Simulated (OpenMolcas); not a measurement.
**ZnHSF (SMILES [F][Zn][SH]) at SOS-MP2/ANO-S-VDZ (RICD fitting, electric field -0.01 a.u., field axis z)**

What is the energy difference between two shapes of ZnHSF at SOS-MP2/ANO-S-VDZ (RICD fitting, electric field -0.01 a.u., field axis z)? 

The calculation is run with OpenMolcas 26.06.

10 further runs of the same task are left out: 1 that didn't finish, 9 set aside as unsound or not needed.

### Step 1. Starting point

The species is ZnHSF (4 atoms), meant as a singlet with charge 0. SMILES: `[F][Zn][SH]`. Geometry: relaxed at PBE0-D4/def2-TZVP.

Bond lengths: F1–Zn2 1.747 Å, Zn2–S3 2.141 Å, S3–H4 1.345 Å. Angles: F1–Zn2–S3 179.1°, Zn2–S3–H4 92.7°.

### Step 2. A single-point energy at SOS-MP2/ANO-S-VDZ (RICD fitting, electric field -0.01 a.u., field axis z)

Contents of mol.input:

```
* FHSZn SOS-MP2
&gateway
coord
4
bohr
F     -0.75267792     0.49510824     4.47241482
Zn    -0.59148428     0.27703385     1.18145677
S     -0.45353427     0.03344815    -2.85537617
H      1.90276523    -0.91972970    -2.83685686
basis=ANO-S-VDZ
group=NoSym
ricd
&seward
&ffpt
dipole
Z 0.01
&scf
prorbitals=1
&mbpt2
sosmp2
frozen=11
```

Launch:

```
$ export MOLCAS_MEM=1860
$ pymolcas mol.input > mol.log
```

The program printed:

```text
--- Start Module: gateway ---
[...]
--- Stop Module: gateway /rc=_RC_ALL_IS_WELL_ ---
[...]
      Basis functions           51
[...]
--- Start Module: scf ---
[...]
       Convergence after  12 Iterations
[...]
::    Total SCF energy                              -2275.4505907724
[...]
      Total spin, S                                     0.0000000000
[...]
      Total electronic charge=   56.000000
      Total            charge=   -0.000000
[...]
      Dipole Moment (debye):
      Origin of the operator (angstrom)=   -0.2954    0.1245    0.3029
                   X=  1.3079E+00               Y= -6.0519E-01               Z= -2.0201E+00           Total=  2.4815E+00
      Quadrupole Moment (debye*angstrom):
[...]
--- Stop Module: scf /rc=_RC_ALL_IS_WELL_ ---
--- Start Module: mbpt2 ---
[...]
WARNING!
Default frozen orbitals as non valence orbitals is overwritten by user input.
Default values:  12
[...]
::    Total MBPT2 energy                            -2275.9871091668
[...]
--- Stop Module: mbpt2 /rc=_RC_ALL_IS_WELL_ ---
[...]
```

Run time: 3.3 s. Hardware: 1 thread of Arm Neoverse V1, shared host.

### Step 3. The distorted shape

Contents of mol.input:

```
* FHSZn SOS-MP2
&gateway
coord
4
bohr
F     -0.92227706     0.48175544     4.61415562
Zn    -0.78059673     0.21576704     1.18849600
S     -0.49706978     0.07722555    -2.76307817
H      2.02244726    -0.96430456    -2.78321509
basis=ANO-S-VDZ
group=NoSym
ricd
&seward
&ffpt
dipole
Z 0.01
&scf
prorbitals=1
&mbpt2
sosmp2
frozen=11
```

Launch:

```
$ export MOLCAS_MEM=1860
$ pymolcas mol.input > mol.log
```

The program printed:

```text
--- Start Module: gateway ---
[...]
--- Stop Module: gateway /rc=_RC_ALL_IS_WELL_ ---
[...]
      Basis functions           51
[...]
--- Start Module: scf ---
[...]
       Convergence after  12 Iterations
[...]
::    Total SCF energy                              -2275.4488018098
[...]
      Total spin, S                                     0.0000000000
[...]
      Total electronic charge=   56.000000
      Total            charge=   -0.000000
[...]
      Dipole Moment (debye):
      Origin of the operator (angstrom)=   -0.3711    0.1116    0.3310
                   X=  1.1049E+00               Y= -8.0544E-01               Z= -2.4882E+00           Total=  2.8392E+00
      Quadrupole Moment (debye*angstrom):
[...]
--- Stop Module: scf /rc=_RC_ALL_IS_WELL_ ---
--- Start Module: mbpt2 ---
[...]
WARNING!
Default frozen orbitals as non valence orbitals is overwritten by user input.
Default values:  12
[...]
::    Total MBPT2 energy                            -2275.9891053558
[...]
--- Stop Module: mbpt2 /rc=_RC_ALL_IS_WELL_ ---
[...]
```

It took 3.3 s on 1 thread of Arm Neoverse V1, shared host.

### Step 4. Outcome

At SOS-MP2/ANO-S-VDZ (RICD fitting, electric field -0.01 a.u., field axis z), 11 core orbitals frozen:

| quantity | value |
| --- | --- |
| first shape: total energy | -2275.98711 Eh |
| first shape: dipole moment (mean-field density) | 2.48 D |
| first shape: HOMO–LUMO gap (Hartree–Fock orbitals) | 11.62 eV |
| first shape: correlation energy (11 core orbitals frozen) | -536.5 mEh |
| distorted shape: total energy | -2275.98911 Eh |
| distorted shape: dipole moment (mean-field density) | 2.84 D |
| distorted shape: HOMO–LUMO gap (Hartree–Fock orbitals) | 11.65 eV |
| distorted shape: correlation energy (11 core orbitals frozen) | -540.3 mEh |
| energy change with the atoms displaced | -0.054 eV |

What this shows: With the atoms displaced the energy falls by 0.05 eV (1.3 kcal/mol). The first shape isn't relaxed at this level, so the change isn't measured from a minimum. Mulliken charges (first shape) of the mean-field density run from -0.78 on F1 to +1.04 on Zn2. Mulliken charges (distorted shape) of the mean-field density run from -0.79 on F1 to +1.04 on Zn2.
